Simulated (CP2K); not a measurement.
**InH3O3 (SMILES [OH][In]([OH])[OH]), step by step**

We compute a structure relaxation (PM3), then a short trajectory (PM3) of InH3O3. 

The calculation is run with CP2K 2026.2.

4 further runs of the same task are left out: 4 set aside as unsound or not needed.

## 1. The system as given

InH3O3 has 7 atoms, charge 0, and is taken as a singlet. SMILES: `[OH][In]([OH])[OH]`. The shape comes from GFN2-xTB, which is rough for such elements, and wasn't checked as a minimum. The run starts from this shape.

Bond lengths: In1–O2 1.931 Å, In1–O4 1.932 Å, In1–O6 1.932 Å, O2–H3 0.957 Å, O4–H5 0.957 Å, O6–H7 0.957 Å. Angles: O2–In1–O4 120.0°, O2–In1–O6 120.0°, O4–In1–O6 120.0°, In1–O2–H3 109.8°, In1–O4–H5 109.8°, In1–O6–H7 109.8°.

## 2. A structure relaxation at PM3 (run 1)

File molecule.xyz:

```xyz
7

In    -0.000060    -0.000330     0.000860
O      1.842690     0.347700     0.463010
H      2.356590    -0.454930     0.375290
O     -1.300590     1.425700     0.077390
H     -0.877430     2.235270     0.362820
O     -0.541940    -1.773350    -0.542770
H     -1.479250    -1.780050    -0.736610
```

File calc.inp:

```
&GLOBAL
   PROJECT_NAME calc
   RUN_TYPE GEO_OPT
   PRINT_LEVEL LOW
&END GLOBAL

&FORCE_EVAL
   METHOD QUICKSTEP
   &DFT
      &QS
         METHOD PM3
         EPS_DEFAULT 1.0E-10
         &SE
            &COULOMB
               CUTOFF [angstrom] 50
               RC_RANGE [angstrom] 0
            &END COULOMB
            &EXCHANGE
               CUTOFF [angstrom] 50
               RC_RANGE [angstrom] 0
            &END EXCHANGE
         &END SE
      &END QS
      &POISSON
         PERIODIC NONE
         POISSON_SOLVER ANALYTIC
      &END POISSON
      &SCF
         SCF_GUESS ATOMIC
         EPS_SCF 1.0E-06
         MAX_SCF 100
         ADDED_MOS 2
         &DIAGONALIZATION
            ALGORITHM STANDARD
         &END DIAGONALIZATION
         &MIXING
            METHOD DIRECT_P_MIXING
            ALPHA 0.4
         &END MIXING
      &END SCF
      &PRINT
         &MOMENTS
            PERIODIC F
            REFERENCE COM
            MAX_MOMENT 1
         &END MOMENTS
         &MULLIKEN OFF
         &END MULLIKEN
         &HIRSHFELD OFF
         &END HIRSHFELD
      &END PRINT
   &END DFT
   &SUBSYS
      &CELL
         ABC 19.8 20 17.2
         PERIODIC NONE
      &END CELL
      &TOPOLOGY
         COORD_FILE_NAME molecule.xyz
         COORD_FILE_FORMAT XYZ
         &CENTER_COORDINATES
         &END CENTER_COORDINATES
      &END TOPOLOGY
   &END SUBSYS
&END FORCE_EVAL

&MOTION
   &GEO_OPT
      OPTIMIZER LBFGS
      MAX_ITER 100
      MAX_FORCE 4.5E-04
      RMS_FORCE 3.0E-04
   &END GEO_OPT
   &PRINT
      &TRAJECTORY
         &EACH
            GEO_OPT 1
         &END EACH
      &END TRAJECTORY
      &FORCES ON
         &EACH
            GEO_OPT 1
         &END EACH
      &END FORCES
      &RESTART OFF
      &END RESTART
      &RESTART_HISTORY OFF
      &END RESTART_HISTORY
   &END PRINT
&END MOTION
```

The run is started by

```sh
$ OMP_NUM_THREADS=1 cp2k.psmp -i calc.inp > calc.out 2>&1
```

What it wrote:

```text
CP2K| version string:                                       CP2K version 2026.2
[...]
 GLOBAL| Method name                                                        CP2K
[...]
 GLOBAL| Run type                                                        GEO_OPT
[...]
                             - Atoms:                                          7
[...]
                             - Spherical basis functions:                     19
[...]
 Number of electrons:                                                         24
[...]
     1 P_Mix/Diag. 0.40E+00    0.0     0.77392205       -31.3072428147 -3.13E+01
[...]
  *** SCF run converged in    16 steps ***
[...]
 ENERGY| Total FORCE_EVAL ( QS ) energy [hartree]            -36.013397926067228
[...]
 OPT| Step number                                                              1
[...]
 OPT| Total energy [hartree]                                      -36.0197941429
[...]
 OPT| Step number                                                              8
[...]
 OPT| Total energy [hartree]                                      -36.0270481690
[...]
 OPT| Step number                                                              9
[...]
 OPT| Total energy [hartree]                                      -36.0270509300
[...]
 ***                    GEOMETRY OPTIMIZATION COMPLETED                      ***
[...]
     9 DIIS/Diag.  0.10E-06    0.0     0.00000025       -36.0270509300 -4.74E-12
  *** SCF run converged in     9 steps ***
  Core-core repulsion energy [eV]:                           1142.04046186637356
  Core Hamiltonian energy [eV]:                             -1613.13063124569521
  Two-electron integral energy [eV]:                        -1018.51148539097824
  Electronic energy [eV]:                                   -2122.38637394118450
  Total energy [eV]:                                         -980.34591207481071
  Atomic reference energy [eV]:                               976.26298392612637
  Heat of formation [kcal/mol]:                               -94.15456732679145
[...]
 SE_DIPOLE| Moment [Debye]         -0.00019194       0.00129731      -0.00393512
 SE_DIPOLE| Derivative [a.u.]       0.00000000       0.00000000       0.00000000
 ENERGY| Total FORCE_EVAL ( QS ) energy [hartree]            -36.027050929958740
[...]
```

Run time: 0.4 s. Hardware: 1 thread of Arm Neoverse V2, shared host.

Steps, from the record of the run:

```csv
step,energy from the first frame kept (eV),largest force (eV/Å)
1,0.0000,1.3352
2,-0.0843,0.7144
3,-0.1224,0.3735
4,-0.1410,0.3090
5,-0.1833,0.5956
6,-0.1873,0.3994
7,-0.1946,0.2077
8,-0.1974,0.0495
9,-0.1975,0.0049
10,-0.1975,0.0049
```

After the run. Bond lengths: In1–O2 2.018 Å, In1–O4 2.018 Å, In1–O6 2.018 Å, O2–H3 0.944 Å, O4–H5 0.944 Å, O6–H7 0.944 Å. Angles: O2–In1–O4 120.0°, O2–In1–O6 120.0°, O4–In1–O6 120.0°, In1–O2–H3 115.2°, In1–O4–H5 115.2°, In1–O6–H7 115.1°.

## 3. Molecular dynamics at PM3 (NVE dynamics) (run 2)

File cp2k_ase.py:

```python
import numpy as np
from ase import Atoms
from ase.calculators.cp2k import CP2K
from ase import units
from ase.md.verlet import VelocityVerlet
from ase.md.velocitydistribution import MaxwellBoltzmannDistribution, Stationary, ZeroRotation

atoms = Atoms(['In', 'O', 'H', 'O', 'H', 'O', 'H'],
              positions=[(9.461386, 9.771981, 8.736985),
                         (11.397431, 10.087888, 9.211717),
                         (11.956218, 9.330314, 9.143460),
                         (8.138234, 11.292982, 8.833138),
                         (8.497850, 12.120881, 9.109082),
                         (8.848393, 7.936313, 8.164521),
                         (7.929807, 7.866382, 7.958687)])
atoms.set_cell([20.0, 20.3, 17.3])
atoms.center()
template = """
&FORCE_EVAL
  METHOD QUICKSTEP
  &DFT
    CHARGE 0
    MULTIPLICITY 1
    &QS
      METHOD PM3
      EPS_DEFAULT 1.0E-10
      &SE
        &COULOMB
          CUTOFF [angstrom] 50
          RC_RANGE [angstrom] 0
        &END COULOMB
        &EXCHANGE
          CUTOFF [angstrom] 50
          RC_RANGE [angstrom] 0
        &END EXCHANGE
      &END SE
    &END QS
    &POISSON
      PERIODIC NONE
      POISSON_SOLVER ANALYTIC
    &END POISSON
    &SCF
      SCF_GUESS ATOMIC
      EPS_SCF 1.0E-06
      MAX_SCF 100
      ADDED_MOS 2
      &DIAGONALIZATION
        ALGORITHM STANDARD
      &END DIAGONALIZATION
      &MIXING
        METHOD DIRECT_P_MIXING
        ALPHA 0.4
      &END MIXING
    &END SCF
    &PRINT
      &MOMENTS
        PERIODIC F
        REFERENCE COM
        MAX_MOMENT 1
      &END MOMENTS
      &MULLIKEN OFF
      &END MULLIKEN
      &HIRSHFELD OFF
      &END HIRSHFELD
    &END PRINT
  &END DFT
  &SUBSYS
  &END SUBSYS
&END FORCE_EVAL
"""
calc = CP2K(command="cp2k.psmp -s", label="gas", inp=template, basis_set=None, basis_set_file=None, potential_file=None, pseudo_potential=None, xc=None, cutoff=None, max_scf=None, charge=None, uks=False,
            force_eval_method=None, print_level="LOW", poisson_solver=None, stress_tensor=False)
atoms.calc = calc
MaxwellBoltzmannDistribution(atoms, temperature_K=800, rng=np.random.default_rng(6427))
Stationary(atoms)
ZeroRotation(atoms)
dyn = VelocityVerlet(atoms, timestep=1 * units.fs, trajectory="md.traj")
def report():
    print(f"{dyn.nsteps:4d} {atoms.get_potential_energy():16.6f} {atoms.get_kinetic_energy():10.6f} {atoms.get_temperature():8.1f}")
dyn.attach(report)
print("step   Epot/eV   Ekin/eV   T/K")
dyn.run(80)
```

The run is started by

```sh
$ OMP_NUM_THREADS=1 python cp2k_ase.py
```

What it wrote:

```text
cp2k_ase.py:74: DeprecationWarning: Use thermalize_momenta
  MaxwellBoltzmannDistribution(atoms, temperature_K=800, rng=np.random.default_rng(6427))
step   Epot/eV   Ekin/eV   T/K
   0      -980.345912   0.781285    863.5
   1      -980.276673   0.718399    794.0
   2      -980.183783   0.636050    703.0
   3      -980.208942   0.651788    720.4
   4      -980.234047   0.670779    741.3
   5      -980.160779   0.603678    667.2
   6      -980.064591   0.514035    568.1
   7      -980.036828   0.485203    536.2
   8      -980.055080   0.494503    546.5
   9      -979.997715   0.436093    482.0
  10      -979.869081   0.320404    354.1
  11      -979.844481   0.293845    324.8
  12      -979.903532   0.342222    378.2
  13      -979.897362   0.338621    374.2
  14      -979.846266   0.294810    325.8
  15      -979.852920   0.303499    335.4
  16      -979.942467   0.386041    426.7
  17      -980.011215   0.447624    494.7
  18      -979.973908   0.419190    463.3
  19      -979.958975   0.410756    454.0
  20      -980.052931   0.493546    545.5
  21      -980.111525   0.549496    607.3
  22      -980.082743   0.527673    583.2
  23      -980.058430   0.507868    561.3
  24      -980.101496   0.547511    605.1
  25      -980.155193   0.592495    654.8
  26      -980.104508   0.544541    601.8
  27      -980.003825   0.455858    503.8
  28      -980.012931   0.458443    506.7
  29      -980.053331   0.490945    542.6
  30      -980.008330   0.451214    498.7
  31      -979.939256   0.388818    429.7
  32      -979.940873   0.390332    431.4
  33      -980.005216   0.446328    493.3
  34      -980.013816   0.450996    498.4
  35      -979.930632   0.379429    419.3
  36      -979.916805   0.366845    405.4
  37      -979.993794   0.432464    478.0
  38      -980.009610   0.449204    496.5
  39      -979.960504   0.407310    450.2
  40      -979.944197   0.393614    435.0
  41      -979.994308   0.438485    484.6
  42      -980.029617   0.466496    515.6
  43      -979.959668   0.402842    445.2
  44      -979.884110   0.336753    372.2
  45      -979.928130   0.371416    410.5
  46      -979.973505   0.411495    454.8
  47      -979.935161   0.379636    419.6
  48      -979.894738   0.344542    380.8
  49      -979.929599   0.377638    417.4
  50      -980.009216   0.449205    496.5
  51      -980.020907   0.459137    507.4
  52      -979.957183   0.406884    449.7
  53      -979.972552   0.420567    464.8
  54      -980.048547   0.486110    537.2
  55      -980.042514   0.483053    533.9
  56      -979.980906   0.428368    473.4
  57      -979.960462   0.409049    452.1
  58      -979.994894   0.437693    483.7
  59      -979.995936   0.432812    478.3
  60      -979.894555   0.339734    375.5
  61      -979.813569   0.265595    293.5
  62      -979.842638   0.283815    313.7
  63      -979.843307   0.282225    311.9
  64      -979.770698   0.217073    239.9
  65      -979.723799   0.174043    192.4
  66      -979.759975   0.206971    228.7
  67      -979.826492   0.265694    293.6
  68      -979.818360   0.259503    286.8
  69      -979.776097   0.228179    252.2
  70      -979.841287   0.286771    316.9
  71      -979.933150   0.370829    409.8
  72      -979.939455   0.382636    422.9
  73      -979.925184   0.373968    413.3
  74      -979.971346   0.419187    463.3
  75      -980.059907   0.500557    553.2
  76      -980.086019   0.522838    577.8
  77      -980.012979   0.460352    508.8
  78      -979.987526   0.437049    483.0
  79      -980.040332   0.478928    529.3
  80      -980.027856   0.467621    516.8
```

gas.out:

```text
CP2K| version string:                                       CP2K version 2026.2
 CP2K| Input file name                                                   gas.inp

 GLOBAL| Basis set file name                                           BASIS_SET
 GLOBAL| Potential file name                                           POTENTIAL
 GLOBAL| Coordinate file name                                      __STD_INPUT__
 GLOBAL| Method name                                                        CP2K
 GLOBAL| Project name                                                        gas
 GLOBAL| Run type                                                   ENERGY_FORCE
 GLOBAL| FFT library                                                       FFTW3
 GLOBAL| Diagonalization library                                       ScaLAPACK
 GLOBAL| Global print level                                                  LOW
 GLOBAL| Total number of message passing processes                             1
 GLOBAL| Number of threads for this process                                    1
 GLOBAL| CPU model name                                                  UNKNOWN

 GENERATE|  Preliminary Number of Bonds generated:                             0
 GENERATE|  Achieved consistency in connectivity generation.

 *** WARNING in qs_kind_types.F:2264 :: Information provided in the input ***
 *** file regarding BASIS for KIND <In> will be ignored!                  ***

 *** WARNING in qs_kind_types.F:2264 :: Information provided in the input ***
 *** file regarding BASIS for KIND <O> will be ignored!                   ***

 *** WARNING in qs_kind_types.F:2264 :: Information provided in the input ***
 *** file regarding BASIS for KIND <H> will be ignored!                   ***

                                   2008 - 2015

[... 51 lines left out ...]
  Step     Update method      Time    Convergence         Total energy    Change
[... 31 lines left out ...]
 SE_DIPOLE| Moment [a.u.]          -0.00007631       0.00051098      -0.00154831
[... 38 lines left out ...]
  Total energy [eV]:                                         -980.27667318977399
[... 7 lines left out ...]
 SE_DIPOLE| Derivative [a.u.]       0.00000000       0.00000000       0.00000000
[... 41 lines left out ...]
 SE_DIPOLE| Dipole type                                             non-periodic
[... 31 lines left out ...]
  *** SCF run converged in    11 steps ***
[... 13 lines left out ...]
 SE_DIPOLE| Moment [Debye]          0.00334805      -0.03583987       0.48794198
[... 39 lines left out ...]
  Heat of formation [kcal/mol]:                               -91.57489504289242
[... 19 lines left out ...]
  Step     Update method      Time    Convergence         Total energy    Change
[... 26 lines left out ...]
 SE_DIPOLE| Moment [a.u.]          -0.03132141       0.02455961       0.31221612
[... 38 lines left out ...]
  Total energy [eV]:                                         -980.06459082868105
[... 7 lines left out ...]
 SE_DIPOLE| Derivative [a.u.]       0.00000000       0.00000000       0.00000000
[... 41 lines left out ...]
 SE_DIPOLE| Dipole type                                             non-periodic
[... 32 lines left out ...]
  *** SCF run converged in    12 steps ***
[... 6 lines left out ...]
  Total energy [eV]:                                         -980.05508047197191

  Atomic reference energy [eV]:                               976.26298392612637
  Heat of formation [kcal/mol]:                               -87.44783070712541

 SE_DIPOLE| Dipole type                                             non-periodic
 SE_DIPOLE| Moment [a.u.]          -0.02168475       0.06548952       0.48801739
 SE_DIPOLE| Moment [Debye]         -0.05511714       0.16645773       1.24041635
 SE_DIPOLE| Derivative [a.u.]       0.00000000       0.00000000       0.00000000

 ENERGY| Total FORCE_EVAL ( QS ) energy [hartree]            -36.016363064748965

 Extrapolation method: ASPC

 Number of electrons:                                                         24
 Number of occupied orbitals:                                                 12
 Number of molecular orbitals:                                                14

 Number of orbital functions:                                                 19
 Number of independent orbital functions:                                     19

 SCF WAVEFUNCTION OPTIMIZATION

  Step     Update method      Time    Convergence         Total energy    Change
  ------------------------------------------------------------------------------
     1 P_Mix/Diag. 0.40E+00    0.0     0.00646005       -36.0141833475 -3.60E+01
     2 P_Mix/Diag. 0.40E+00    0.0     0.00475415       -36.0142037198 -2.04E-05
     3 DIIS/Diag.  0.29E-03    0.0     0.00575203       -36.0142190644 -1.53E-05
     4 DIIS/Diag.  0.15E-03    0.0     0.00044604       -36.0142540019 -3.49E-05
     5 DIIS/Diag.  0.20E-03    0.0     0.00026722       -36.0142532501  7.52E-07
     6 DIIS/Diag.  0.17E-03    0.0     0.00121211       -36.0142537461 -4.96E-07
     7 DIIS/Diag.  0.17E-04    0.0     0.00006436       -36.0142549090 -1.16E-06
     8 DIIS/Diag.  0.69E-05    0.0     0.00004128       -36.0142549137 -4.70E-09
     9 DIIS/Diag.  0.26E-05    0.0     0.00001485       -36.0142549150 -1.35E-09
    10 DIIS/Diag.  0.13E-05    0.0     0.00000757       -36.0142549152 -2.08E-10
    11 DIIS/Diag.  0.36E-06    0.0     0.00000126       -36.0142549153 -3.65E-11
    12 DIIS/Diag.  0.19E-06    0.0     0.00000032       -36.0142549153 -1.54E-12

  *** SCF run converged in    12 steps ***

  Core-core repulsion energy [eV]:                           1154.16352221754482
  Core Hamiltonian energy [eV]:                             -1613.77622152913318
  Two-electron int
```

Wall time 1.9 s (1 thread of Arm Neoverse V2, shared host).

Step by step:

| step | potential energy change (eV) | largest force (eV/Å) | temperature (K) |
| --- | --- | --- | --- |
| 0 | 0.0000 | 0.0049 | 863 |
| 4 | 0.1119 | 1.8582 | 741 |
| 8 | 0.2908 | 2.9594 | 547 |
| 12 | 0.4424 | 3.5104 | 378 |
| 16 | 0.4034 | 2.9947 | 427 |
| 20 | 0.2930 | 2.2070 | 545 |
| 24 | 0.2444 | 2.2546 | 605 |
| 28 | 0.3330 | 2.6271 | 507 |
| 32 | 0.4050 | 3.0638 | 431 |
| 36 | 0.4291 | 3.3584 | 405 |
| 40 | 0.4017 | 3.3665 | 435 |
| 44 | 0.4618 | 3.5820 | 372 |
| 48 | 0.4512 | 2.8814 | 381 |
| 52 | 0.3887 | 3.5712 | 450 |
| 56 | 0.3650 | 2.7339 | 473 |
| 60 | 0.4514 | 3.5532 | 375 |
| 64 | 0.5752 | 2.9722 | 240 |
| 68 | 0.5276 | 3.2108 | 287 |
| 72 | 0.4065 | 1.9039 | 423 |
| 76 | 0.2599 | 1.1861 | 578 |
| 80 | 0.3181 | 1.8482 | 517 |

## 4. Summary of results

```
                                      quantity           value
           run 1, PM3: total energy at the end    -36.02705 Eh
                     run 1, PM3: dipole moment          0.00 D
                 run 1, PM3: heat of formation  -94.2 kcal/mol
run 2, PM3: potential energy of the last frame    -36.01536 Eh
```

What this shows: The optimisation (run 1, PM3) took 9 steps. The run spans only 80 fs, so it is not equilibrated: the temperature averages 419 K over its second half, against 863 K at the start, as kinetic energy flows into the vibrations of a start near a minimum.
